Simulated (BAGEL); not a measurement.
**GeH3S (SMILES [SH][GeH2]): NEVPT2(13,11)/6-31G(d) (density fitting with cc-pvqz-jkfit, spherical functions)**

Aim: the energy change on altering one bond length of GeH3S at NEVPT2(13,11)/6-31G* (density fitting with cc-pvqz-jkfit, spherical functions), from 2 runs. 

The calculation is run with BAGEL 1.2.2.

2 further runs of the same task are left out: 1 that didn't finish, 1 set aside as unsound or not needed.

## Step 1: Starting point

GeH3S has 5 atoms, charge 0, and is taken as a doublet. SMILES: `[SH][GeH2]`. The coordinates come from a PBE0-D4/def2-TZVP relaxation. This is one conformer, not always the lowest.

Bond lengths: S1–Ge2 2.220 Å, S1–H3 1.343 Å, Ge2–H4 1.550 Å, Ge2–H5 1.545 Å. Angles: S1–Ge2–H4 109.5°, S1–Ge2–H5 104.6°, Ge2–S1–H3 94.4°, H4–Ge2–H5 110.8°.

## Step 2: A single-point energy at NEVPT2(13,11)/6-31G(d) (density fitting with cc-pvqz-jkfit, spherical functions)

input.json

```json
{ "bagel" : [

{
  "title" : "molecule",
  "basis" : "6-31gs.json",
  "df_basis" : "cc-pvqz-jkfit",
  "angstrom" : true,
  "geometry" : [
    { "atom" : "S", "xyz" : [    1.138600,   -0.803200,    0.659500 ] },
    { "atom" : "Ge", "xyz" : [   -0.389500,    0.679300,    0.030100 ] },
    { "atom" : "H", "xyz" : [    0.246200,   -1.778900,    0.894600 ] },
    { "atom" : "H", "xyz" : [   -1.364100,    0.019600,   -0.978800 ] },
    { "atom" : "H", "xyz" : [    0.418600,    1.809400,   -0.646900 ] }
  ]
},
{ "title" : "hf", "charge" : 1 },
{ "title" : "casscf", "nstate" : 1, "nact" : 11, "nclosed" : 19, "nspin" : 1, "maxiter" : 200, "natocc" : true },
{ "title" : "nevpt2", "nstate" : 1, "nact" : 11, "nclosed" : 19, "nspin" : 1, "maxiter" : 200, "natocc" : true, "ncore" : 14 }

]}
```

The basis set 6-31G* is read from a file made from the Basis Set Exchange's data (not shown).

Command:

```
BAGEL_NUM_THREADS=1 BAGEL input.json > input.out
```

What it wrote:

```text
* using 1 threads per process

  ===============================================================
  ===============================================================

  *** Geometry ***

  { "atom" : "S", "xyz" : [      2.151642,     -1.517828,      1.246274 ] },
  { "atom" : "Ge", "xyz" : [     -0.736048,      1.283691,      0.056881 ] },
  { "atom" : "H", "xyz" : [      0.465251,     -3.361634,      1.690549 ] },
  { "atom" : "H", "xyz" : [     -2.577775,      0.037039,     -1.849664 ] },
  { "atom" : "H", "xyz" : [      0.791039,      3.419270,     -1.222464 ] },

  Number of auxiliary basis functions:      519

  Since a DF basis is specified, we compute 2- and 3-index integrals:
    o Being stored without compression. Storage requirement is 0.013 GB

  Number of basis functions:       56
  Number of electrons      :       51

    * METHOD: MOLECULE                             0.25

  *** RHF ***

  === Nuclear Repulsion ===
   162.5950286824

      * DIIS with orbital gradients will be used.

  === RHF iteration (6-31gs.json) ===
      0      -2473.95918290          0.01017133           0.05
      1      -2474.00998971          0.00514329           0.05
      2      -2474.01738080          0.00147629           0.04
      3      -2474.01831784          0.00040449           0.04
      4      -2474.01840993          0.00013578           0.04
      5      -2474.01843226          0.00006131           0.04
[... 9 lines of this table left out ...]
     15      -2474.01843923          0.00000001           0.05
     16      -2474.01843923          0.00000001           0.05
    * SCF iteration converged.

    * Permanent dipole moment:
           (    1.009968,    -0.300828,    -0.009644) a.u.

    * METHOD: HF                                   0.95

  ---------------------------
      CASSCF calculation
  ---------------------------

    * nstate   :      1
    * nclosed  :     19
    * nact     :     11
    * nvirt    :     26
  === CASSCF iteration (6-31gs.json) ===

    * Using the second-order algorithm

      0  0     -2474.32432292     9.92e-03      4.05

      1  0     -2474.36326897     1.83e-03      5.03

      2  0     -2474.37870520     5.51e-04      4.86

[... 39 lines of this table left out ...]

     23  0     -2474.38132305     8.98e-09      5.42

    * Second-order optimization converged. *

     guess   0:   closed 111111.....          open ......1....

  === FCI iteration ===

      0  0     -2474.31258894     7.61e-04      0.24
      1  0     -2474.37547484     2.60e-04      0.28
      2  0     -2474.38056599     9.84e-05      0.25
      3  0     -2474.38123593     3.27e-05      0.24
      4  0     -2474.38130700     1.29e-05      0.26
      5  0     -2474.38131960     6.03e-06      0.24
[... 12 lines of this table left out ...]
     18  0     -2474.38132305     1.64e-10      0.25
     19  0 *   -2474.38132305     6.41e-11      0.25

     * ci vector, state   0, <S^2> = 0.7500
       222222a....    -0.9717577072
       2222.2a2...    -0.0510705306

    * METHOD: CASSCF                             131.07

    * freezing 14 orbitals

  === DF-NEVPT2 calculation ===

    * Third and fourth order RDM ( 1, 1) evaluation
      will be done with 2 passes
    * 3-index integral transformation done
    * assembly done

      NEVPT2 correlation energy:   -0.2905359821      0.19

          (+0)     -0.1553018331
          (+0)'    -0.0045367407
          (+1)     -0.0020396574
          (+1)'    -0.0006416021
          (+2)     -0.0002101853
          (-1)     -0.0044104425
          (-1)'    -0.0592941102
          (-2)     -0.0641014108

      NEVPT2 total energy:       -2474.6718590308

    * METHOD: NEVPT2                             620.60

  ===============================================================
```

Wall time 13 min (1 thread of Intel Xeon Platinum 8488C (Sapphire Rapids), shared host); peak memory 9.7 GiB.

## Step 3: The distorted shape

input.json

```json
{ "bagel" : [

{
  "title" : "molecule",
  "basis" : "6-31gs.json",
  "df_basis" : "cc-pvqz-jkfit",
  "angstrom" : "true",
  "geometry" : [
    { "atom" : "S", "xyz" : [    1.625895,   -0.473353,    1.163945 ] },
    { "atom" : "Ge", "xyz" : [    0.097795,    1.009147,    0.534545 ] },
    { "atom" : "H", "xyz" : [    0.733495,   -1.449053,    1.399045 ] },
    { "atom" : "H", "xyz" : [   -1.364100,    0.019600,   -0.978800 ] },
    { "atom" : "H", "xyz" : [    0.905895,    2.139247,   -0.142455 ] }
  ]
},
{ "title" : "hf", "charge" : 1 },
{ "title" : "casscf", "nstate" : 1, "nact" : 11, "nclosed" : 19, "nspin" : 1, "maxiter" : 200, "natocc" : "true" },
{ "title" : "nevpt2", "nstate" : 1, "nact" : 11, "nclosed" : 19, "nspin" : 1, "maxiter" : 200, "natocc" : "true", "ncore" : 14 }

]}
```

The basis set 6-31G* is read from a file made from the Basis Set Exchange's data (not shown).

Command:

```
BAGEL_NUM_THREADS=1 BAGEL input.json > input.out
```

What it wrote:

```text
* using 1 threads per process

  ===============================================================
  ===============================================================

  *** Geometry ***

  { "atom" : "S", "xyz" : [      3.072496,     -0.894508,      2.199537 ] },
  { "atom" : "Ge", "xyz" : [      0.184806,      1.907011,      1.010144 ] },
  { "atom" : "H", "xyz" : [      1.386105,     -2.738313,      2.643812 ] },
  { "atom" : "H", "xyz" : [     -2.577775,      0.037039,     -1.849664 ] },
  { "atom" : "H", "xyz" : [      1.711893,      4.042591,     -0.269201 ] },

  Number of auxiliary basis functions:      519

  Since a DF basis is specified, we compute 2- and 3-index integrals:
    o Being stored without compression. Storage requirement is 0.013 GB

  Number of basis functions:       56
  Number of electrons      :       51

    * METHOD: MOLECULE                             0.29

  *** RHF ***

  === Nuclear Repulsion ===
   158.4409505006

      * DIIS with orbital gradients will be used.

  === RHF iteration (6-31gs.json) ===
      0      -2473.87345910          0.01005306           0.05
      1      -2473.92353529          0.00546181           0.05
      2      -2473.93220226          0.00143160           0.05
      3      -2473.93317045          0.00044178           0.05
      4      -2473.93329084          0.00013590           0.05
      5      -2473.93331198          0.00005676           0.05
[... 9 lines of this table left out ...]
     15      -2473.93331802          0.00000001           0.05
     16      -2473.93331802          0.00000001           0.05
    * SCF iteration converged.

    * Permanent dipole moment:
           (    1.042631,    -0.207861,     0.230891) a.u.

    * METHOD: HF                                   0.94

  ---------------------------
      CASSCF calculation
  ---------------------------

    * nstate   :      1
    * nclosed  :     19
    * nact     :     11
    * nvirt    :     26
  === CASSCF iteration (6-31gs.json) ===

    * Using the second-order algorithm

      0  0     -2474.27646589     9.12e-03      5.68

      1  0     -2474.31532230     1.62e-03      6.08

      2  0     -2474.32784941     5.04e-04      5.64

[... 35 lines of this table left out ...]

     21  0     -2474.32969757     6.44e-09      5.27

    * Second-order optimization converged. *

     guess   0:   closed 111111.....          open ......1....

  === FCI iteration ===

      0  0     -2474.23350143     7.75e-04      0.22
      1  0     -2474.31632625     3.42e-04      0.21
      2  0     -2474.32801387     1.30e-04      0.22
      3  0     -2474.32945797     4.64e-05      0.21
      4  0     -2474.32963727     2.16e-05      0.21
      5  0     -2474.32967924     1.17e-05      0.22
[... 12 lines of this table left out ...]
     18  0     -2474.32969757     1.40e-09      0.22
     19  0     -2474.32969757     5.62e-10      0.22
    ** throwing out 1 trial vectors **
     20  0     -2474.32969757     2.39e-10      0.22
    ** throwing out 1 trial vectors **
     21  0 *   -2474.32969757     9.92e-11      0.21

     * ci vector, state   0, <S^2> = 0.7500
       222222a....    -0.9362208778
       22222.a2...    -0.1433583370
       22222aba...    -0.1423275878
       22222.2a...     0.1090439462
       22222a.2...     0.0916879282
       22222baa...    -0.0719065645
       22222aab...    -0.0704210233

    * METHOD: CASSCF                             122.95

    * freezing 14 orbitals

  === DF-NEVPT2 calculation ===

    * Third and fourth order RDM ( 1, 1) evaluation
      will be done with 2 passes
    * 3-index integral transformation done
    * assembly done

      NEVPT2 correlation energy:   -0.2898974086      0.17

          (+0)     -0.1557494703
          (+0)'    -0.0040131538
          (+1)     -0.0014970432
          (+1)'    -0.0006912415
          (+2)     -0.0002131867
          (-1)     -0.0043006113
          (-1)'    -0.0611432567
          (-2)     -0.0622894452

      NEVPT2 total energy:       -2474.6195949785

    * METHOD: NEVPT2                             622.07

  ===============================================================
```

Wall time 12 min (1 thread of Intel Xeon Platinum 8488C (Sapphire Rapids), shared host); peak memory 9.7 GiB.

## Step 4: Outcome

At NEVPT2(13,11)/6-31G* (density fitting with cc-pvqz-jkfit, spherical functions), 14 core orbitals frozen:

| quantity | value |
| --- | --- |
| first shape: total energy | -2474.67186 Eh |
| distorted shape: total energy | -2474.61959 Eh |
| energy change with the Ge2–H4 bond stretched from 1.550 to 2.325 Å | 1.422 eV |

**Reading.** With the Ge2–H4 bond stretched from 1.550 to 2.325 Å the energy rises by 1.42 eV (137 kJ/mol). The first shape isn't relaxed at this level, so the change isn't measured from a minimum. 
